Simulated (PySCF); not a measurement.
# C2CeO4 (Ce(ox)+): the cost of one run

Computed with PySCF 2.14.0. Level: TPSS, Ce lcecp-1-SVP with ECP47, O def2-SVP, C def2-SVP; scalar-relativistic core potentials, no spin–orbit coupling.

4 further runs of the same task are left out: 1 for a known fault of the program, 2 that didn't finish, 1 set aside as unsound or not needed.

### 1 The starting structure

7 atoms, charge 1, spin multiplicity 1.

Angles: O2–Ce1–O3 62.9°, O2–Ce1–C4 18.3°, O2–Ce1–C5 44.7°, O3–Ce1–C4 44.7°, O3–Ce1–C5 18.3°, C4–Ce1–C5 26.4°, Ce1–O2–C4 123.0°, Ce1–O3–C5 123.0°, Ce1–C4–O2 38.8°, Ce1–C4–C5 76.8°, Ce1–C4–O6 165.8°, O2–C4–C5 115.6°, O2–C4–O6 127.0°, C5–C4–O6 117.4°, Ce1–C5–O3 38.8°, Ce1–C5–C4 76.8°, Ce1–C5–O7 165.8°, O3–C5–C4 115.6° and more.

Geometry (Å):

```xyz
7
C2CeO4
Ce    0.00000    0.00000    0.00000
O     1.33000    0.00000    2.17280
O    -1.33000    0.00000    2.17280
C     0.78000    0.00000    3.32280
C    -0.78000    0.00000    3.32280
O     1.35000    0.00000    4.42280
O    -1.35000    0.00000    4.42280
```

Formal oxidation states: Ce +3. Ligands: ox is oxalate. Each metal's 1 4f electrons lie in its core potential, so multiplicities, spins and levels count the valence alone.

### 2 SCF at the start, singlet

Contents of run.py (the lines that set the calculation):

```python
mol = gto.M(atom='''
Ce     0.00000     0.00000     0.00000
O      1.33000     0.00000     2.17280
O     -1.33000     0.00000     2.17280
C      0.78000     0.00000     3.32280
C     -0.78000     0.00000     3.32280
O      1.35000     0.00000     4.42280
O     -1.35000     0.00000     4.42280''',
    basis={'Ce': 'lcecp-1-SVP', 'O': 'def2-SVP', 'C': 'def2-SVP'},
    ecp={'Ce': 'lcecp-1-SVP'},
    charge=1, spin=0)
mf = dft.RKS(mol, xc='TPSS')
mf.grids.atom_grid = (50, 194)  # f atoms: unpruned, at least (60, 302)
mf = mf.density_fit()  # fitting sets: Ce AutoAux, O def2-universal-JKFIT, C def2-universal-JKFIT
mf.conv_tol = 1e-08; mf.max_cycle = 55
mf.kernel(dm0)  # dm0: free metal ions and neutral atoms
```

Command:

```
OMP_NUM_THREADS=2 python run.py
```

**Question.** How long does this run take on 2 threads of Arm Neoverse V2, shared host, and how much memory does it need?

About 8.2 s, with a peak of 0.64 GiB.
